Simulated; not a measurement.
# B10H4Ru5C: the cost of one run

Program: an electronic-structure code. Level of theory: DFT PBE+D3(BJ), scalar-relativistic, plane waves, PAW. These are calculated values, not measurements.

### 1 The starting structure

The structure is triclinic, space group P1 (No. 1). Conventional cell: a = 4.045 Å, b = 4.645 Å, c = 26.400 Å, α = 90.00°, β = 90.00°, γ = 90.00°. B (site symmetry 1) has 2 B at 1.77 to 1.90 Å and 3 Ru at 2.16 to 2.25 Å as nearest neighbours. Ru (site symmetry 1) is surrounded by 6 B at 2.16 to 2.25 Å. B (site symmetry 1) is surrounded by 3 B at 1.77 to 1.90 Å and 4 Ru at 2.16 to 2.25 Å. Ru (site symmetry 1) is surrounded by 8 B at 2.16 to 2.25 Å. Only part of the 20 independent sites is listed.

As a file:

```cif
data_structure
_symmetry_space_group_name_H-M 'P1'
_symmetry_Int_Tables_number 1
_cell_length_a 4.0450
_cell_length_b 4.6450
_cell_length_c 26.3997
_cell_angle_alpha 90.000
_cell_angle_beta 90.000
_cell_angle_gamma 90.000
_cell_volume 496.02
loop_
_atom_site_label
_atom_site_type_symbol
_atom_site_symmetry_multiplicity
_atom_site_Wyckoff_symbol
_atom_site_fract_x
_atom_site_fract_y
_atom_site_fract_z
_atom_site_occupancy
B1 B 1 a 0.63900 0.80900 0.32197 1
B2 B 1 a 0.63900 0.19100 0.32197 1
Ru1 Ru 1 a 0.15080 0.00000 0.32197 1
B3 B 1 a 0.36100 0.30900 0.37624 1
B4 B 1 a 0.36100 0.69100 0.37624 1
Ru2 Ru 1 a 0.84920 0.50000 0.37624 1
B5 B 1 a 0.63900 0.80900 0.43050 1
B6 B 1 a 0.63900 0.19100 0.43050 1
Ru3 Ru 1 a 0.15080 0.00000 0.43050 1
B7 B 1 a 0.36100 0.30900 0.48476 1
B8 B 1 a 0.36100 0.69100 0.48476 1
Ru4 Ru 1 a 0.84920 0.50000 0.48476 1
B9 B 1 a 0.63900 0.80900 0.53902 1
B10 B 1 a 0.63900 0.19100 0.53902 1
Ru5 Ru 1 a 0.15080 0.00000 0.53902 1
H1 H 1 a 0.39490 0.40450 0.62311 1
C1 C 1 a 0.39490 0.40450 0.66440 1
H2 H 1 a 0.17026 0.50844 0.67803 1
H3 H 1 a 0.40385 0.18312 0.67803 1
H4 H 1 a 0.61059 0.52194 0.67803 1
```

Slab cut from the bulk at the bulk's listed lattice constants, lower half held.

### 2 Relaxing the atoms

input.yaml reads:

```yaml
crystal:
  lattice:
    - [4.045, 0.0, 0.0]
    - [0.0, 4.645, 0.0]
    - [0.0, 0.0, 26.399700045]
  atoms:
    - { symbol: B, position: [0.639, 0.809, 0.3219733552] }
    - { symbol: B, position: [0.639, 0.191, 0.3219733552] }
    - { symbol: Ru, position: [0.1508, 0.0, 0.3219733552] }
    - { symbol: B, position: [0.361, 0.309, 0.3762353403] }
    - { symbol: B, position: [0.361, 0.691, 0.3762353403] }
    - { symbol: Ru, position: [0.8492, 0.5, 0.3762353403] }
    - { symbol: B, position: [0.639, 0.809, 0.4304973164] }
    - { symbol: B, position: [0.639, 0.191, 0.4304973164] }
    - { symbol: Ru, position: [0.1508, 0.0, 0.4304973164] }
    - { symbol: B, position: [0.361, 0.309, 0.4847592925] }
    - { symbol: B, position: [0.361, 0.691, 0.4847592925] }
    - { symbol: Ru, position: [0.8492, 0.5, 0.4847592925] }
    - { symbol: B, position: [0.639, 0.809, 0.5390212775] }
    - { symbol: B, position: [0.639, 0.191, 0.5390212775] }
    - { symbol: Ru, position: [0.1508, 0.0, 0.5390212775] }
    - { symbol: H, position: [0.3949, 0.4045, 0.6231131421] }
    - { symbol: C, position: [0.3949, 0.4045, 0.66440149] }
    - { symbol: H, position: [0.170262813, 0.5084407306, 0.6780266448] }
    - { symbol: H, position: [0.4038511943, 0.1831172751, 0.6780266448] }
    - { symbol: H, position: [0.6105859927, 0.5219419943, 0.6780266448] }
basis:
  ecutwfc: 420
  fft_grid_basis: typed
kpoints:
  mp_grid: { grid: [6, 6, 1] }
hamiltonian:
  xc: pbe
  dispersion: d3bj
scf:
  occupations: { method: gaussian, width: 0.1 }
output:
  forces: true
  eigenvalues: true
efield:
  axis: 3
  dipole_correction: true
  ramp_width: 0.04
relax:
  adjacent_minimum: "off"
  f_tol: 0.04
  max_steps: 40
  constraints: [{ sites: [0, 1, 2, 3, 4, 5] }]
```

The run is started by

```bash
dft run input.yaml --threads 2 --pin off --max-ram 4423MiB --backend cpu --events-out ev --progress --plain --runs-dir out
```

Q: Estimate wall time and peak memory on 2 threads of Arm Neoverse V1, shared host.

About 17 min, with a peak of 1.1 GiB.
